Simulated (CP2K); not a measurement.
**GFN1-xTB run of C2H7BFNSi (SMILES C=C([SiH3])NBF)**

What is the energy difference between two shapes of C2H7BFNSi at GFN1-xTB? 

The results are computed with CP2K 2026.2.

4 further runs of the same task are left out: 2 that didn't finish, 2 set aside as unsound or not needed.

## Step 1: The system as given

C2H7BFNSi: 13 atoms, total charge 0, spin state singlet. SMILES: `C=C([SiH3])NBF`. The shape comes from a force field and isn't a relaxed structure. This is one conformer, not always the lowest.

Bond lengths: C1–C2 1.331 Å, C2–Si3 1.835 Å, C2–N4 1.427 Å, N4–B5 1.472 Å, B5–F6 1.469 Å, C1–H7 1.035 Å, C1–H8 1.103 Å, Si3–H9 1.457 Å, Si3–H10 1.468 Å, Si3–H11 1.511 Å, N4–H12 1.100 Å, B5–H13 1.128 Å. Some angles: C1–C2–Si3 115.3°, C1–C2–N4 125.3°, Si3–C2–N4 119.4°, C2–N4–B5 130.1°, N4–B5–F6 122.0°, C2–C1–H7 124.4°, C2–C1–H8 115.2°, C2–Si3–H9 111.0°, C2–Si3–H10 111.9°, C2–Si3–H11 109.1°.

## Step 2: Energy and forces at GFN1-xTB

File molecule.xyz:

```xyz
13

C     -1.202100    -1.507500    -0.348400
C     -0.397900    -0.472200    -0.117900
Si     1.396600    -0.828100    -0.255100
N     -0.827000     0.845100     0.226000
B     -0.037500     2.053300     0.515400
F     -0.671500     3.331100     0.867800
H     -0.876100    -2.451800    -0.619200
H     -2.280600    -1.282500    -0.306500
H      2.031700     0.055600    -1.223800
H      1.652900    -2.235000    -0.586300
H      2.056800    -0.563500     1.077800
H     -1.915100     0.988900     0.301900
H      1.090200     2.031700     0.483100
```

File run.inp:

```
&GLOBAL
 PROJECT run
 RUN_TYPE ENERGY_FORCE
 PRINT_LEVEL MEDIUM
&END GLOBAL
&FORCE_EVAL
 METHOD QS
 &DFT
  ! Quickstep
  &QS
   METHOD XTB
   EPS_DEFAULT 1.0E-10
   &XTB
    GFN_TYPE 1
    CHECK_ATOMIC_CHARGES F
   &END XTB
  &END QS
  &POISSON
   PERIODIC NONE
   POISSON_SOLVER ANALYTIC
  &END POISSON
  &SCF
   SCF_GUESS ATOMIC
   EPS_SCF 1.0E-07
   MAX_SCF 150
   ADDED_MOS 4
   &DIAGONALIZATION
    ALGORITHM STANDARD
   &END DIAGONALIZATION
   &MIXING
    METHOD DIRECT_P_MIXING
    ALPHA 0.4
   &END MIXING
   &SMEAR ON
    METHOD FERMI_DIRAC
    ELECTRONIC_TEMPERATURE [K] 300
   &END SMEAR
  &END SCF
  ! extra output
  &PRINT
   &MOMENTS
    PERIODIC F
    REFERENCE COM
    MAX_MOMENT 1
   &END MOMENTS
   &MO ON
    ENERGIES T
    OCCUPATION_NUMBERS T
    NDIGITS 6
    &EACH
     QS_SCF 0
    &END EACH
    ADD_LAST NUMERIC
   &END MO
   &HIRSHFELD OFF
   &END HIRSHFELD
  &END PRINT
 &END DFT
 ! atoms, cell and kinds
 &SUBSYS
  &CELL
   ABC 20.3 21.8 18.3
   PERIODIC NONE
  &END CELL
  &TOPOLOGY
   COORD_FILE_NAME molecule.xyz
   COORD_FILE_FORMAT XYZ
   &CENTER_COORDINATES
   &END CENTER_COORDINATES
  &END TOPOLOGY
 &END SUBSYS
 ! extra output
 &PRINT
  &FORCES ON
  &END FORCES
 &END PRINT
&END FORCE_EVAL
```

On the command line:

```console
$ OMP_NUM_THREADS=1 cp2k.psmp -i run.inp > run.out 2>&1
```

The log of the run:

```text
CP2K| version string:                                       CP2K version 2026.2
[...]
 GLOBAL| Method name                                                        CP2K
[...]
 GLOBAL| Run type                                                   ENERGY_FORCE
[...]
                             - Atoms:                                         13
[...]
                             - Spherical basis functions:                     43
[...]
 Number of electrons:                                                         34
[...]
     1 P_Mix/Diag. 0.40E+00    0.0     0.98568960       -19.5088423907 -1.95E+01
[...]
    18 DIIS/Diag.  0.23E-07    0.0     0.00000007       -19.6111324566 -1.42E-14
  *** SCF run converged in    18 steps ***
[...]
  Fermi energy:                                                -0.31079408453121
[...]
 TB_DIPOLE| Moment [Debye]         -0.44192155      -2.00074278      -0.63224031
 TB_DIPOLE| Derivative [a.u.]       0.00000000       0.00000000       0.00000000
[...]
 ENERGY| Total FORCE_EVAL ( QS ) energy [hartree]            -19.611132456576414
 FORCES| Atomic forces [hartree/bohr]
 FORCES|   Atom     x               y               z               |f|
 FORCES|      1 -4.92816539E-02  4.09122908E-02  8.01589989E-03   6.45503804E-02
 FORCES|      2  1.87998371E-02  2.61155107E-02  6.49645549E-03   3.28276973E-02
 FORCES|      3  3.14602289E-02  1.50908656E-03  1.48453771E-02   3.48196577E-02
 FORCES|      4 -4.62621961E-02  3.74600531E-02  1.14675443E-02   6.06213737E-02
 FORCES|      5 -5.62669749E-02  3.51427336E-03  3.16435254E-03   5.64653497E-02
 FORCES|      6  1.96942485E-02 -6.03399201E-02 -1.64966802E-02   6.55813223E-02
 FORCES|      7  9.28913798E-03 -2.91139571E-02 -7.48654708E-03   3.14636135E-02
 FORCES|      8  4.51143370E-03 -1.34467940E-02 -1.22870856E-03   1.42365385E-02
 FORCES|      9  3.28589356E-04 -2.20585284E-03 -9.49272772E-05   2.23221166E-03
 FORCES|     10 -2.47965932E-03  5.89329569E-03 -2.18974935E-05   6.39375664E-03
 FORCES|     11 -5.59164573E-03 -2.86310667E-03 -1.38597343E-02   1.52169680E-02
 FORCES|     12  5.06385053E-02 -1.07477773E-02 -4.83066663E-03   5.19914250E-02
 FORCES|     13  2.51601492E-02  3.31289779E-03  2.95321854E-05   2.53773378E-02
[...]
```

It took 0.28 s on 1 thread of Arm Neoverse V2, shared host.

## Step 3: The distorted shape

File molecule.xyz:

```xyz
13

C     -1.193557    -1.538056    -0.362613
C     -0.393477    -0.485852    -0.119145
Si     1.398740    -0.820635    -0.254797
N     -0.836426     0.850905     0.200757
B     -0.075662     1.977147     0.472912
F     -0.636287     3.329625     0.835619
H     -0.886544    -2.423162    -0.595684
H     -2.308970    -1.252529    -0.270913
H      2.036001     0.060121    -1.203109
H      1.668775    -2.239480    -0.589068
H      2.036723    -0.549545     1.081110
H     -1.906344     0.987018     0.323584
H      1.107563     2.025392     0.450602
```

File calc.inp:

```
&FORCE_EVAL
 METHOD QS
 &DFT
  CHARGE 0
  MULTIPLICITY 1
  &QS
   METHOD XTB
   EPS_DEFAULT 1.0E-10
   &XTB
    GFN_TYPE 1
    CHECK_ATOMIC_CHARGES F
   &END XTB
  &END QS
  &POISSON
   PERIODIC NONE
   POISSON_SOLVER ANALYTIC
  &END POISSON
  &SCF
   SCF_GUESS ATOMIC
   EPS_SCF 1.0E-07
   MAX_SCF 150
   ADDED_MOS 4
   &DIAGONALIZATION
    ALGORITHM STANDARD
   &END DIAGONALIZATION
   &MIXING
    METHOD DIRECT_P_MIXING
    ALPHA 0.4
   &END MIXING
   &SMEAR ON
    METHOD FERMI_DIRAC
    ELECTRONIC_TEMPERATURE [K] 300
   &END SMEAR
  &END SCF
  &PRINT
   &MOMENTS
    PERIODIC F
    REFERENCE COM
    MAX_MOMENT 1
   &END MOMENTS
   &MO ON
    ENERGIES T
    OCCUPATION_NUMBERS T
    NDIGITS 6
    &EACH
     QS_SCF 0
    &END EACH
    ADD_LAST NUMERIC
   &END MO
   &HIRSHFELD OFF
   &END HIRSHFELD
  &END PRINT
 &END DFT
 &SUBSYS
  &CELL
   ABC [angstrom] 20.3 21.8 18.3
   PERIODIC NONE
  &END CELL
  &TOPOLOGY
   COORD_FILE_NAME molecule.xyz
   COORD_FILE_FORMAT XYZ
   &CENTER_COORDINATES
   &END CENTER_COORDINATES
  &END TOPOLOGY
 &END SUBSYS
 &PRINT
  &FORCES ON
  &END FORCES
 &END PRINT
&END FORCE_EVAL
&GLOBAL
 PROJECT_NAME calc
 RUN_TYPE ENERGY_FORCE
 PRINT_LEVEL MEDIUM
&END GLOBAL
```

On the command line:

```console
$ OMP_NUM_THREADS=1 cp2k.psmp -i calc.inp -o calc.out
```

The log of the run:

```text
CP2K| version string:                                       CP2K version 2026.2
[...]
 GLOBAL| Method name                                                        CP2K
[...]
 GLOBAL| Run type                                                   ENERGY_FORCE
[...]
                             - Atoms:                                         13
[...]
                             - Spherical basis functions:                     43
[...]
 Number of electrons:                                                         34
[...]
     1 P_Mix/Diag. 0.40E+00    0.0     0.77432740       -19.5043890593 -1.95E+01
[...]
    18 DIIS/Diag.  0.46E-07    0.0     0.00000004       -19.5992038698 -1.42E-14
  *** SCF run converged in    18 steps ***
[...]
  Fermi energy:                                                -0.31753990545542
[...]
 TB_DIPOLE| Moment [Debye]         -0.66938047      -2.67492334      -0.73031487
 TB_DIPOLE| Derivative [a.u.]       0.00000000       0.00000000       0.00000000
[...]
 ENERGY| Total FORCE_EVAL ( QS ) energy [hartree]            -19.599203869837659
 FORCES| Atomic forces [hartree/bohr]
 FORCES|   Atom     x               y               z               |f|
 FORCES|      1 -8.61326767E-02  1.32396794E-01  3.49994214E-02   1.61779815E-01
 FORCES|      2  5.79242598E-03  1.86266138E-02  1.34907936E-03   1.95530804E-02
 FORCES|      3  3.28558765E-02 -4.37237810E-03  1.62902534E-02   3.69323526E-02
 FORCES|      4 -6.08775702E-02 -4.77006306E-03  6.68594809E-03   6.14290970E-02
 FORCES|      5  9.55726608E-04  5.13458869E-02  1.31145575E-02   5.30028786E-02
 FORCES|      6  1.35250069E-02 -6.61538218E-02 -1.72864857E-02   6.96999034E-02
 FORCES|      7  3.04249295E-02 -9.78094108E-02 -2.50927199E-02   1.05460902E-01
 FORCES|      8  2.72328667E-02 -2.33080084E-02 -6.06068688E-03   3.63541499E-02
 FORCES|      9  2.06465724E-03  3.61818353E-04 -3.77139456E-03   4.31475828E-03
 FORCES|     10 -3.43048202E-03  9.94123424E-03  1.11083425E-03   1.05749845E-02
 FORCES|     11 -4.64159048E-03 -3.36529355E-03 -1.24974914E-02   1.37497947E-02
 FORCES|     12  4.32201506E-02 -1.11312421E-02 -8.02800861E-03   4.53468289E-02
 FORCES|     13 -9.89320640E-04 -1.76212981E-03 -8.13306959E-04   2.17837669E-03
[...]
```

Run time: 0.28 s. Hardware: 1 thread of Arm Neoverse V2, shared host.

## Step 4: Outcome

Level: GFN1-xTB.

```
                                                  quantity          value
                                 first shape: total energy   -19.61113 Eh
    first shape: dipole moment (from atomic charges alone)         2.14 D
                                  first shape: HOMO energy      -11.57 eV
                                  first shape: LUMO energy       -7.58 eV
                                first shape: HOMO–LUMO gap        3.99 eV
                            first shape: dispersion energy  -12.55 kJ/mol
                     first shape: largest force on an atom     3.372 eV/Å
                             distorted shape: total energy   -19.59920 Eh
distorted shape: dipole moment (from atomic charges alone)         2.85 D
                              distorted shape: HOMO energy      -11.83 eV
                              distorted shape: LUMO energy       -7.76 eV
                            distorted shape: HOMO–LUMO gap        4.07 eV
                        distorted shape: dispersion energy  -12.60 kJ/mol
                 distorted shape: largest force on an atom     8.319 eV/Å
                    energy change with the atoms displaced       0.325 eV
```

In words: With the atoms displaced the energy rises by 0.32 eV (7.5 kcal/mol). The first shape isn't relaxed at this level, so the change isn't measured from a minimum. The largest force (first shape) is 3.37 eV/Å: the shape isn't a stationary point for this species at this level. The dipole (first shape) comes from point charges on the atoms alone, without atomic dipoles, so it is partial. The dipole (distorted shape) comes from point charges on the atoms alone, without atomic dipoles, so it is partial.
